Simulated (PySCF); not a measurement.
# C6H7F: NMR shifts, electronic excitations and K edges in gas and solvents, part 2 of 2

PySCF 2.14.0. Atoms count from 0.

## Step 5: TDDFT and polarisability: PBE0/def2-SVPD

Job settings and geometry (Å):

```
{"job": {"kind": "uv", "xc": "PBE0", "basis": "def2-SVPD", "dynamic": true, "nstates": 6, "ntriplets": 0}, "charge": 0, "multiplicity": 1}
C     -1.203853    -0.129457     1.623657
C     -1.081888    -0.610424     0.380601
C     -0.184778    -0.142815    -0.687946
C     -0.513306    -0.360827    -1.976957
C      1.073340     0.563054    -0.386310
C      1.787463     0.540540     0.741340
F      1.557554     1.243529    -1.434329
H     -0.595850     0.698361     1.994563
H     -1.950333    -0.544787     2.304937
H     -1.760331    -1.412969     0.070054
H     -1.429684    -0.897889    -2.232553
H      0.114446    -0.000698    -2.792799
H      2.730328     1.086594     0.794118
H      1.455945    -0.040920     1.598529
```

Level: TDDFT PBE0/def2-SVPD, vertical, gas phase, core orbitals frozen in the response.

The log of the run:

```text
coarse grid: 11944 points
cycle   1  E = -331.9148424275  dE =  7.790e-01  |g| = 4.840e-01  |ddm| = 6.487e+00
cycle   2  E = -331.8908284898  dE =  2.401e-02  |g| = 6.138e-01  |ddm| = 1.743e+00
cycle   3  E = -331.9639496551  dE = -7.312e-02  |g| = 9.461e-02  |ddm| = 8.899e-01
cycle   4  E = -331.9660732495  dE = -2.124e-03  |g| = 3.412e-02  |ddm| = 2.893e-01
cycle   5  E = -331.9663490573  dE = -2.758e-04  |g| = 1.391e-02  |ddm| = 9.149e-02
cycle   6  E = -331.9663911895  dE = -4.213e-05  |g| = 2.976e-03  |ddm| = 2.535e-02
cycle   7  E = -331.9663931215  dE = -1.932e-06  |g| = 1.206e-03  |ddm| = 7.065e-03
final grid: 116456 points
cycle   8  E = -332.0164538858  dE = -4.256e-05  |g| = 7.131e-03  |ddm| = 1.793e-01
cycle   9  E = -332.0164461857  dE =  7.700e-06  |g| = 9.296e-03  |ddm| = 3.832e-02
cycle  10  E = -332.0164668106  dE = -2.062e-05  |g| = 1.954e-03  |ddm| = 1.922e-02
cycle  11  E = -332.0164677365  dE = -9.259e-07  |g| = 2.679e-04  |ddm| = 3.166e-03
cycle  12  E = -332.0164677501  dE = -1.355e-08  |g| = 1.608e-04  |ddm| = 8.097e-04
cycle  13  E = -332.0164677561  dE = -5.966e-09  |g| = 3.544e-05  |ddm| = 2.956e-04
cycle  14  E = -332.0164677563  dE = -2.804e-10  |g| = 1.728e-05  |ddm| = 1.171e-04
converged SCF energy = -332.0164677563

Static polarisability (au): isotropic 78.221, principal 50.267 77.179 107.219

Singlet excitations
state   eV       nm        f      main configurations
  1   5.1072    242.8   0.27792   H->L 0.83, H-1->L 0.08
  2   5.3541    231.6   0.06544   H-1->L 0.53, H->L+1 0.35, H->L 0.10
  3   5.8142    213.2   0.15882   H->L+1 0.60, H-1->L 0.37
  4   6.6286    187.0   0.00320   H->L+2 0.96
  5   6.9209    179.1   0.13452   H-2->L 0.42, H-1->L+1 0.32, H-3->L 0.18
  6   7.0422    176.1   0.06805   H->L+3 0.77, H-1->L+1 0.08
```

Wall time 38 s (1 thread, shared host).

The orbitals next to the gap, with their largest atomic shares:

```
orbital      eV                      atoms
 HOMO−3  -10.04  C2 16 %, C1 16 %, C0 16 %
 HOMO−2   -9.68  C2 24 %, C1 20 %, F6 12 %
 HOMO−1   -7.84  C5 20 %, C0 20 %, C1 18 %
   HOMO   -6.81  C3 24 %, C5 17 %, C2 15 %
   LUMO   -1.41  C3 28 %, C2 17 %, C0 12 %
 LUMO+1   -0.17  C1 21 %, C0 20 %, C4 16 %
 LUMO+2    0.93  C0 16 %, C3 15 %, C1 12 %
```

With each of the 6 states as a Gaussian band of 0.4 eV half-width at 1/e, the curve within the window shown has maxima at 240 nm (ε 14,000), 178 nm (ε 8,100) L/(mol cm). Beyond the last state computed it falls off for lack of states. The curve at chosen wavelengths:

nm, ε (L/mol/cm) and a bar:
```
      169       3372 #####
      173       6168 ############
      177       7973 ################
      182       7218 ###############
      186       5039 #########
      190       3016 ####
      194       2045 ##
      199       2538 ###
      203       3921 #######
      207       5588 ###########
      211       7012 ##############
      216       8157 #################
      220       8825 ##################
      224       9661 ####################
      228      10827 #######################
      233      12452 ###########################
      237      13380 ##############################
      241      13568 ##############################
      245      12871 ############################
      250      10947 ########################
      254       8933 ###################
      258       6856 ##############
      262       4972 #########
      267       3094 ####
      271       2008 ##
      275       1249
```

Further results of this job:

```
           property  computed
  dipole moment (D)      1.38
polarisability (Å³)     11.59
 HOMO–LUMO gap (eV)      5.40
      −ε(HOMO) (eV)      6.81
C6 with itself (au)      2209
```

## Step 6: TDDFT and polarisability: PBE0/def2-SVPD in chloroform

Settings changed since step 5:

```diff
@@ -1,2 +1,2 @@
-{"job": {"kind": "uv", "xc": "PBE0", "basis": "def2-SVPD", "dynamic": true, "nstates": 6, "ntriplets": 0}, "charge": 0, "multiplicity": 1}
+{"job": {"kind": "uv", "xc": "PBE0", "basis": "def2-SVPD", "solvent": "chloroform", "nstates": 6, "ntriplets": 0}, "charge": 0, "multiplicity": 1}
 C     -1.203853    -0.129457     1.623657
```

Level: TDDFT PBE0/def2-SVPD, vertical, IEF-PCM chloroform (non-equilibrium linear response), core orbitals frozen in the response.

The log of the run:

```text
coarse grid: 11944 points
cycle   1  E = -331.9194888771  dE =  7.747e-01  |g| = 4.800e-01  |ddm| = 6.507e+00
cycle   2  E = -331.8962481384  dE =  2.324e-02  |g| = 6.049e-01  |ddm| = 1.854e+00
cycle   3  E = -331.9678961950  dE = -7.165e-02  |g| = 8.518e-02  |ddm| = 9.009e-01
cycle   4  E = -331.9696137601  dE = -1.718e-03  |g| = 2.894e-02  |ddm| = 2.584e-01
cycle   5  E = -331.9698173224  dE = -2.036e-04  |g| = 1.093e-02  |ddm| = 8.739e-02
cycle   6  E = -331.9698432824  dE = -2.596e-05  |g| = 2.312e-03  |ddm| = 1.959e-02
cycle   7  E = -331.9698445044  dE = -1.222e-06  |g| = 4.728e-04  |ddm| = 4.801e-03
final grid: 116456 points
cycle   8  E = -332.0198694168  dE = -4.476e-05  |g| = 6.644e-03  |ddm| = 1.815e-01
cycle   9  E = -332.0198684700  dE =  9.468e-07  |g| = 7.369e-03  |ddm| = 3.464e-02
cycle  10  E = -332.0198810160  dE = -1.255e-05  |g| = 1.349e-03  |ddm| = 1.501e-02
cycle  11  E = -332.0198813470  dE = -3.310e-07  |g| = 1.878e-04  |ddm| = 1.851e-03
cycle  12  E = -332.0198813524  dE = -5.411e-09  |g| = 1.186e-04  |ddm| = 6.008e-04
cycle  13  E = -332.0198813560  dE = -3.526e-09  |g| = 2.210e-05  |ddm| = 2.567e-04
cycle  14  E = -332.0198813561  dE = -1.170e-10  |g| = 5.395e-06  |ddm| = 7.245e-05
converged SCF energy = -332.0198813561

Static polarisability (au): isotropic 99.914, principal 62.662 93.232 143.847

Singlet excitations
state   eV       nm        f      main configurations
  1   4.9817    248.9   0.46027   H->L 0.95
  2   5.3406    232.2   0.01390   H-1->L 0.63, H->L+1 0.35
  3   5.7347    216.2   0.19924   H->L+1 0.63, H-1->L 0.35
  4   6.6154    187.4   0.00345   H->L+2 0.97
  5   6.8754    180.3   0.20028   H-1->L+1 0.45, H-2->L 0.39, H-3->L 0.10
  6   7.0167    176.7   0.22381   H-3->L 0.49, H-1->L+1 0.35
```

Run time: 30 s. Hardware: 1 thread, shared host.

This run: HOMO -6.77 eV, LUMO -1.35 eV; lowest singlet 4.98 eV.

## Step 7: TDDFT and polarisability: PBE0/def2-SVPD in water

Settings changed since step 6:

```diff
@@ -1,2 +1,2 @@
-{"job": {"kind": "uv", "xc": "PBE0", "basis": "def2-SVPD", "solvent": "chloroform", "nstates": 6, "ntriplets": 0}, "charge": 0, "multiplicity": 1}
+{"job": {"kind": "uv", "xc": "PBE0", "basis": "def2-SVPD", "solvent": "water", "nstates": 6, "ntriplets": 0}, "charge": 0, "multiplicity": 1}
 C     -1.203853    -0.129457     1.623657
```

With the program's defaults for keys left out, this is: TDDFT PBE0/def2-SVPD, vertical, IEF-PCM water (non-equilibrium linear response), core orbitals frozen in the response.

The log of the run:

```text
coarse grid: 11944 points
cycle   1  E = -331.9213004701  dE =  7.730e-01  |g| = 4.787e-01  |ddm| = 6.515e+00
cycle   2  E = -331.8984741122  dE =  2.283e-02  |g| = 6.018e-01  |ddm| = 1.929e+00
cycle   3  E = -331.9695886812  dE = -7.111e-02  |g| = 8.147e-02  |ddm| = 9.067e-01
cycle   4  E = -331.9711546547  dE = -1.566e-03  |g| = 2.746e-02  |ddm| = 2.474e-01
cycle   5  E = -331.9713396776  dE = -1.850e-04  |g| = 1.011e-02  |ddm| = 8.918e-02
cycle   6  E = -331.9713620277  dE = -2.235e-05  |g| = 2.254e-03  |ddm| = 1.860e-02
cycle   7  E = -331.9713632004  dE = -1.173e-06  |g| = 4.353e-04  |ddm| = 4.936e-03
final grid: 116456 points
cycle   8  E = -332.0213701601  dE = -4.513e-05  |g| = 6.589e-03  |ddm| = 1.824e-01
cycle   9  E = -332.0213697708  dE =  3.894e-07  |g| = 7.176e-03  |ddm| = 3.457e-02
cycle  10  E = -332.0213816075  dE = -1.184e-05  |g| = 1.281e-03  |ddm| = 1.459e-02
cycle  11  E = -332.0213818933  dE = -2.857e-07  |g| = 1.697e-04  |ddm| = 1.712e-03
cycle  12  E = -332.0213818976  dE = -4.317e-09  |g| = 1.050e-04  |ddm| = 6.013e-04
cycle  13  E = -332.0213819004  dE = -2.795e-09  |g| = 2.286e-05  |ddm| = 2.399e-04
cycle  14  E = -332.0213819005  dE = -1.264e-10  |g| = 5.510e-06  |ddm| = 7.586e-05
converged SCF energy = -332.0213819005

Static polarisability (au): isotropic 111.368, principal 71.016 100.490 162.597

Singlet excitations
state   eV       nm        f      main configurations
  1   5.0230    246.8   0.43686   H->L 0.95
  2   5.3481    231.8   0.00843   H-1->L 0.64, H->L+1 0.36
  3   5.7678    215.0   0.19460   H->L+1 0.63, H-1->L 0.35
  4   6.6097    187.6   0.00266   H->L+2 0.97
  5   6.8838    180.1   0.11801   H-2->L 0.47, H-1->L+1 0.29, H-3->L 0.18
  6   7.0256    176.5   0.28722   H-1->L+1 0.49, H-3->L 0.41
```

Wall time 30 s (1 thread, shared host).

This run: HOMO -6.78 eV, LUMO -1.35 eV; lowest singlet 5.02 eV.

## Step 8: Core excitations: BHandHLYP/aug-pcX-1+pcseg-1

Settings changed since step 7:

```diff
@@ -1,2 +1,2 @@
-{"job": {"kind": "uv", "xc": "PBE0", "basis": "def2-SVPD", "solvent": "water", "nstates": 6, "ntriplets": 0}, "charge": 0, "multiplicity": 1}
+{"job": {"kind": "xas", "xc": "BHandHLYP", "basis": {"default": "aug-pcX-1", "H": "pcseg-1"}}, "charge": 0, "multiplicity": 1}
 C     -1.203853    -0.129457     1.623657
```

With the program's defaults for keys left out, this is: core-valence-separated TDA BHandHLYP/aug-pcX-1 H:pcseg-1, K edges, non-relativistic, gas phase.

The log of the run:

```text
coarse grid: 11944 points
cycle   1  E = -332.2987050487  dE =  9.921e-01  |g| = 5.111e-01  |ddm| = 5.909e+00
cycle   2  E = -332.3114807163  dE = -1.278e-02  |g| = 5.130e-01  |ddm| = 1.342e+00
cycle   3  E = -332.3540000577  dE = -4.252e-02  |g| = 6.735e-02  |ddm| = 5.716e-01
cycle   4  E = -332.3548430815  dE = -8.430e-04  |g| = 3.200e-02  |ddm| = 1.858e-01
cycle   5  E = -332.3550995910  dE = -2.565e-04  |g| = 8.052e-03  |ddm| = 6.863e-02
cycle   6  E = -332.3551135711  dE = -1.398e-05  |g| = 2.237e-03  |ddm| = 1.376e-02
cycle   7  E = -332.3551148043  dE = -1.233e-06  |g| = 3.416e-04  |ddm| = 3.311e-03
final grid: 116456 points
cycle   8  E = -332.4000795914  dE = -9.380e-05  |g| = 3.353e-03  |ddm| = 9.965e-02
cycle   9  E = -332.4000802796  dE = -6.882e-07  |g| = 2.579e-03  |ddm| = 1.232e-02
cycle  10  E = -332.4000815341  dE = -1.255e-06  |g| = 6.170e-04  |ddm| = 4.091e-03
cycle  11  E = -332.4000815836  dE = -4.946e-08  |g| = 2.293e-04  |ddm| = 9.427e-04
cycle  12  E = -332.4000815939  dE = -1.030e-08  |g| = 3.292e-05  |ddm| = 2.951e-04
cycle  13  E = -332.4000815942  dE = -2.641e-10  |g| = 1.693e-05  |ddm| = 8.217e-05
converged SCF energy = -332.4000815942

C K edge
   eV          f      from atoms
  281.976   0.05770   C3
  282.276   0.05807   C0
  282.460   0.05238   C5
  282.761   0.05017   C1
  282.961   0.05519   C2
  284.787   0.06292   C4
  285.529   0.00680   C1
  285.801   0.00560   C5
  285.887   0.01084   C0
  285.935   0.00565   C0
  286.042   0.01045   C5
  286.100   0.01082   C3
  286.199   0.00029   C2
  286.272   0.01856   C1
  286.544   0.02004   C5
  286.551   0.01592   C0
  286.658   0.00377   C3
  286.708   0.02279   C3
  287.150   0.00616   C5
  287.224   0.00306   C5
  287.267   0.00673   C0
  287.366   0.00330   C0
  287.375   0.01657   C2
  287.443   0.00119   C1
  287.515   0.00298   C2
  287.540   0.00091   C5
  287.541   0.00847   C3
  287.608   0.02048   C4

F K edge
   eV          f      from atoms
  685.368   0.00671   F6
  686.341   0.01970   F6
  687.018   0.00260   F6
  687.588   0.02006   F6
  687.992   0.00165   F6
  688.379   0.00001   F6
  688.540   0.00252   F6
  688.722   0.00112   F6
```

It took 34 s on 1 thread, shared host.

## Step 9: Comparing the runs: NMR shifts

Shifts (ppm) of some atoms, chosen among heavy atoms and hydrogens apart, with basis size and wall time:

```
                        run     C2     C0     C3     C5   H10   H13      F6  functions  time
PBE0/pcSseg-1 in chloroform  145.9  128.0  128.0  101.1  5.69  5.26  -103.5        154  19 s
     PBE0/pcSseg-1 in water  146.1  128.9  128.6  101.9  5.78  5.34  -104.4        154  18 s
```

The continuum's effect on the ground state:

```
   solvent      ε  polarisation energy (Eh)  μ (D)
chloroform   4.71                   -0.0038   1.63
     water  78.36                   -0.0056   1.75
```

## Step 10: Comparing the runs: electronic excitations

Excitations and ground-state properties, with basis size and wall time:

```
                         run  lowest singlet (eV)  brightest (eV)      f  gap (eV)  α (Å³)  μ (D)  functions  time
              PBE0/def2-SVPD                 5.11            5.11  0.278      5.40   11.59   1.38        199  38 s
PBE0/def2-SVPD in chloroform                 4.98            4.98  0.460      5.42   14.81   1.67        199  30 s
     PBE0/def2-SVPD in water                 5.02            5.02  0.437      5.42   16.50   1.81        199  30 s
```

The continuum's effect on the ground state:

```
   solvent      ε  polarisation energy (Eh)  μ (D)
chloroform   4.71                   -0.0037   1.67
     water  78.36                   -0.0056   1.81
```

## Step 11: What came out

What follows sums up all 2 parts.

| quantity | value |
| --- | --- |
| point group | C1 |
| rotational constants (main isotopes) | 3.89, 2.33, 1.53 GHz |
| ¹³C shifts against TMS (PBE0/pcSseg-1, chloroform) | 169.5, 145.9, 144.5, 128.0, 128.0, 101.1 ppm |
| ¹H shifts against TMS (PBE0/pcSseg-1, chloroform) | 6.66, 6.03, 5.90, 5.79, 5.69, 5.32, 5.26 ppm |
| ¹⁹F shifts against CFCl3 (PBE0/pcSseg-1, chloroform) | -103.5 ppm |
| lowest singlet (PBE0/def2-SVPD) | 5.11 eV (243 nm), f = 0.278 |
| C K edge | first line 281.98 eV, strongest 284.79 eV (f = 0.063) |
| F K edge | first line 685.37 eV, strongest 687.59 eV (f = 0.020) |
| range of the shift of C0 | 128.0 to 128.9 ppm |
| range of the lowest singlet | 4.98 to 5.11 eV |

**Reading.** The optimisation took 5 steps and gained 0.071 eV; among the close pairs (by a distance rule), C4–F6 changed most, from 1.357 to 1.340 Å. H9 (hydrogen on an alkene CH) lies farthest downfield among hydrogen, at 6.66 ppm; olefinic region. The lowest singlet, at 5.11 eV, is HOMO→LUMO 0.83, HOMO−1→LUMO 0.08 and is bright. At the C edge the strongest single line lifts a 1s electron of C4 into several orbitals, led by LUMO (weight 0.39), 2.8 eV above the first line. At the F edge the strongest single line lifts a 1s electron of F6 into several orbitals, led by LUMO+6 (weight 0.20), 2.2 eV above the first line. Absolute edge energies from this method are off by several eV; spacings are better. Across the 2 runs the shift of C0 moves most, between 128.0 (PBE0/pcSseg-1 in chloroform) and 128.9 ppm (PBE0/pcSseg-1 in water). Part of that comes from the computed reference. The continuum holds electrostatics alone: no hydrogen bonds to the solvent, and the gas-phase geometry is kept. The lowest singlet runs from 4.98 eV (PBE0/def2-SVPD in chloroform) to 5.11 eV (PBE0/def2-SVPD), while the orbital gap spans 5.40 to 5.42 eV. The lowest state need not be the same one in every run.
